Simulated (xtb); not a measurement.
# BClF2 (chlorodifluoroborane), step by step

We compute a structure relaxation (GFN2-xTB), then the harmonic vibrations, then the harmonic vibrations of BClF2 (chlorodifluoroborane). 

The results are computed with xtb 6.7.1 later snapshot.

## 1. The structure to begin with

BClF2: 4 atoms, total charge 0, spin state singlet. SMILES: `FB(F)Cl`. The coordinates come from a PBE0-D4/def2-TZVP relaxation. The run starts from this shape.

Bond lengths: F1–B2 1.310 Å, B2–F3 1.310 Å, B2–Cl4 1.740 Å. Angles: F1–B2–F3 119.0°, F1–B2–Cl4 120.5°, F3–B2–Cl4 120.5°.

## 2. A geometry optimisation at GFN2-xTB (run 1)

.CHRG

```
0
```

.UHF

```
0
```

start.xyz

```xyz
4

F     -0.173700    -1.254300    -0.546300
B     -0.067100    -0.041300    -0.062000
F     -1.011600     0.830100    -0.317700
Cl     1.307900     0.405300     0.905700
```

Launch:

```console
$ xtb start.xyz -o vtight > run.log 2> xtb.err
```

Log:

```text
* xtb version 6.7.1
[...]
          :  # basis functions                  22          :
[...]
          :  # electrons                        24          :
[...]
          :  Hamiltonian                  GFN2-xTB          :
[...]
          :  net charge                          0          :
          :  unpaired electrons                  0          :
[...]
   *** convergence criteria satisfied after 12 iterations ***
[...]
   *** GEOMETRY OPTIMIZATION CONVERGED AFTER 9 ITERATIONS ***
[...]
   *** convergence criteria satisfied after 3 iterations ***
[...]
         ::                     SUMMARY                     ::
         :::::::::::::::::::::::::::::::::::::::::::::::::::::
         :: total energy             -15.368778095923 Eh    ::
         :: gradient norm              0.000006648128 Eh/a0 ::
         :: HOMO-LUMO gap              5.579488282163 eV    ::
         ::.................................................::
         :: SCC energy               -15.409817899710 Eh    ::
         :: -> isotropic ES            0.064273469299 Eh    ::
         :: -> anisotropic ES         -0.000431810610 Eh    ::
         :: -> anisotropic XC         -0.006207458407 Eh    ::
         :: -> dispersion             -0.001531538930 Eh    ::
         :: repulsion energy           0.041039803787 Eh    ::
         :: add. restraining           0.000000000000 Eh    ::
         :: total charge              -0.000000000000 e     ::
         :::::::::::::::::::::::::::::::::::::::::::::::::::::
[...]
        12        2.0000           -0.4714775             -12.8296 (HOMO)
        13                         -0.2664351              -7.2501 (LUMO)
[...]
     #   Z          covCN         q      C6AA      α(0)
     1   9          0.733    -0.227    11.527     4.010
     2   5          2.268     0.606    22.371     9.443
     3   9          0.733    -0.227    11.527     4.010
     4  17          0.844    -0.152   103.829    15.588
[...]
molecular dipole:
                 x           y           z       tot (Debye)
 q only:        0.090       0.029       0.064
   full:        0.067       0.022       0.047       0.216
molecular quadrupole (traceless):
[...]
          | TOTAL ENERGY              -15.368778095923 Eh   |
          | GRADIENT NORM               0.000006648128 Eh/α |
          | HOMO-LUMO GAP               5.579488282163 eV   |
           -------------------------------------------------
[...]
```

Standard error:

```text
normal termination of xtb
```

It took 0.034 s on 1 thread of Arm Neoverse V2, shared host.

Step by step:

```tsv
step	energy from the first frame kept (eV)
0	0.0000
1	-0.0099
2	-0.0201
3	0.0142
4	-0.0212
5	-0.0213
6	-0.0213
7	-0.0213
8	-0.0213
```

After the run. Bond lengths: F1–B2 1.313 Å, B2–F3 1.313 Å, B2–Cl4 1.694 Å. Angles: F1–B2–F3 115.8°, F1–B2–Cl4 122.1°, F3–B2–Cl4 122.1°.

## 3. Vibrational wavenumbers at GFN2-xTB (run 2)

input.xyz

```xyz
4
BClF2
F     -0.18397700    -1.24020500    -0.54746800
B     -0.04505400    -0.03419500    -0.04653500
F     -1.00954700     0.81340100    -0.32227400
Cl     1.29407800     0.40079900     0.89597700
```

Launch:

```console
$ xtb input.xyz --hess --gfn 2 --chrg 0 -P 1 > input.out
```

Log:

```text
* xtb version 6.7.1
[...]
          :  # basis functions                  22          :
[...]
          :  # electrons                        24          :
[...]
          :  Hamiltonian                  GFN2-xTB          :
[...]
          :  net charge                          0          :
          :  unpaired electrons                  0          :
[...]
   *** convergence criteria satisfied after 12 iterations ***
[...]
         ::                     SUMMARY                     ::
         :::::::::::::::::::::::::::::::::::::::::::::::::::::
         :: total energy             -15.368778095843 Eh    ::
         :: gradient norm              0.000006743472 Eh/a0 ::
         :: HOMO-LUMO gap              5.579536436550 eV    ::
         ::.................................................::
         :: SCC energy               -15.409817929990 Eh    ::
         :: -> isotropic ES            0.064276488764 Eh    ::
         :: -> anisotropic ES         -0.000431854205 Eh    ::
         :: -> anisotropic XC         -0.006207399454 Eh    ::
         :: -> dispersion             -0.001531538921 Eh    ::
         :: repulsion energy           0.041039834147 Eh    ::
         :: add. restraining           0.000000000000 Eh    ::
         :: total charge               0.000000000000 e     ::
         :::::::::::::::::::::::::::::::::::::::::::::::::::::
[...]
        12        2.0000           -0.4714775             -12.8296 (HOMO)
        13                         -0.2664350              -7.2501 (LUMO)
[...]
     #   Z          covCN         q      C6AA      α(0)
     1   9          0.733    -0.227    11.527     4.010
     2   5          2.268     0.606    22.371     9.443
     3   9          0.733    -0.227    11.527     4.010
     4  17          0.844    -0.152   103.829    15.588
[...]
molecular dipole:
                 x           y           z       tot (Debye)
 q only:        0.090       0.029       0.064
   full:        0.067       0.022       0.047       0.216
molecular quadrupole (traceless):
[...]
          | TOTAL ENERGY              -15.368778095920 Eh   |
          | TOTAL ENTHALPY            -15.354247534911 Eh   |
          | TOTAL FREE ENERGY         -15.385915809978 Eh   |
          | GRADIENT NORM               0.000006799476 Eh/α |
[...]
```

Standard error:

```text
normal termination of xtb
```

It took 0.05 s on 1 thread of Arm Neoverse V2, shared host.

## 4. Vibrational wavenumbers at GFN2-xTB (run 3)

.CHRG is that of step 2.

.UHF is that of step 2.

detailed.inp

```
$thermo
   temp=50.0,100.0,200.0,300.0,400.0,500.0
   sthr=1
$end
```

input.xyz

```xyz
4
BClF2
F     -0.183977    -1.240205    -0.547468
B     -0.045054    -0.034195    -0.046535
F     -1.009547     0.813401    -0.322274
Cl     1.294078     0.400799     0.895977
```

Launch:

```console
$ xtb input.xyz --hess -I detailed.inp --gfn 2 > out.txt
```

Log:

```text
* xtb version 6.7.1
[...]
          :  # basis functions                  22          :
[...]
          :  # electrons                        24          :
[...]
          :  Hamiltonian                  GFN2-xTB          :
[...]
          :  net charge                          0          :
          :  unpaired electrons                  0          :
[...]
   *** convergence criteria satisfied after 12 iterations ***
[...]
         ::                     SUMMARY                     ::
         :::::::::::::::::::::::::::::::::::::::::::::::::::::
         :: total energy             -15.368778095843 Eh    ::
         :: gradient norm              0.000006743472 Eh/a0 ::
         :: HOMO-LUMO gap              5.579536436550 eV    ::
         ::.................................................::
         :: SCC energy               -15.409817929990 Eh    ::
         :: -> isotropic ES            0.064276488764 Eh    ::
         :: -> anisotropic ES         -0.000431854205 Eh    ::
         :: -> anisotropic XC         -0.006207399454 Eh    ::
         :: -> dispersion             -0.001531538921 Eh    ::
         :: repulsion energy           0.041039834147 Eh    ::
         :: add. restraining           0.000000000000 Eh    ::
         :: total charge               0.000000000000 e     ::
         :::::::::::::::::::::::::::::::::::::::::::::::::::::
[...]
        12        2.0000           -0.4714775             -12.8296 (HOMO)
        13                         -0.2664350              -7.2501 (LUMO)
[...]
     #   Z          covCN         q      C6AA      α(0)
     1   9          0.733    -0.227    11.527     4.010
     2   5          2.268     0.606    22.371     9.443
     3   9          0.733    -0.227    11.527     4.010
     4  17          0.844    -0.152   103.829    15.588
[...]
molecular dipole:
                 x           y           z       tot (Debye)
 q only:        0.090       0.029       0.064
   full:        0.067       0.022       0.047       0.216
molecular quadrupole (traceless):
[...]
          | TOTAL ENERGY              -15.368778095920 Eh   |
          | TOTAL ENTHALPY            -15.349327566595 Eh   |
          | TOTAL FREE ENERGY         -15.408690544347 Eh   |
          | GRADIENT NORM               0.000006799476 Eh/α |
[...]
```

Standard error:

```text
normal termination of xtb
```

It took 0.05 s on 1 thread of Arm Neoverse V2, shared host.

## 5. Summary of results

```
                                       quantity         value
       run 1, GFN2-xTB: total energy at the end  -15.36878 Eh
                 run 1, GFN2-xTB: dipole moment        0.22 D
                   run 1, GFN2-xTB: HOMO energy     -12.83 eV
                   run 1, GFN2-xTB: LUMO energy      -7.25 eV
                 run 1, GFN2-xTB: HOMO–LUMO gap       5.58 eV
             run 1, GFN2-xTB: dispersion energy  -4.02 kJ/mol
run 1, GFN2-xTB: mean polarisability (D4 model)    33.1 bohr³
    run 2, GFN2-xTB: lowest harmonic wavenumber      300 cm⁻¹
   run 2, GFN2-xTB: highest harmonic wavenumber     1309 cm⁻¹
             run 2, GFN2-xTB: zero-point energy   25.1 kJ/mol
```

The optimisation (run 1, GFN2-xTB) took 9 steps and changed the energy by -0.021 eV. All 6 modes (run 2, GFN2-xTB) are real, so the shape is a minimum at this level. All 6 modes (run 3, GFN2-xTB) are real, so the shape is a minimum at this level.
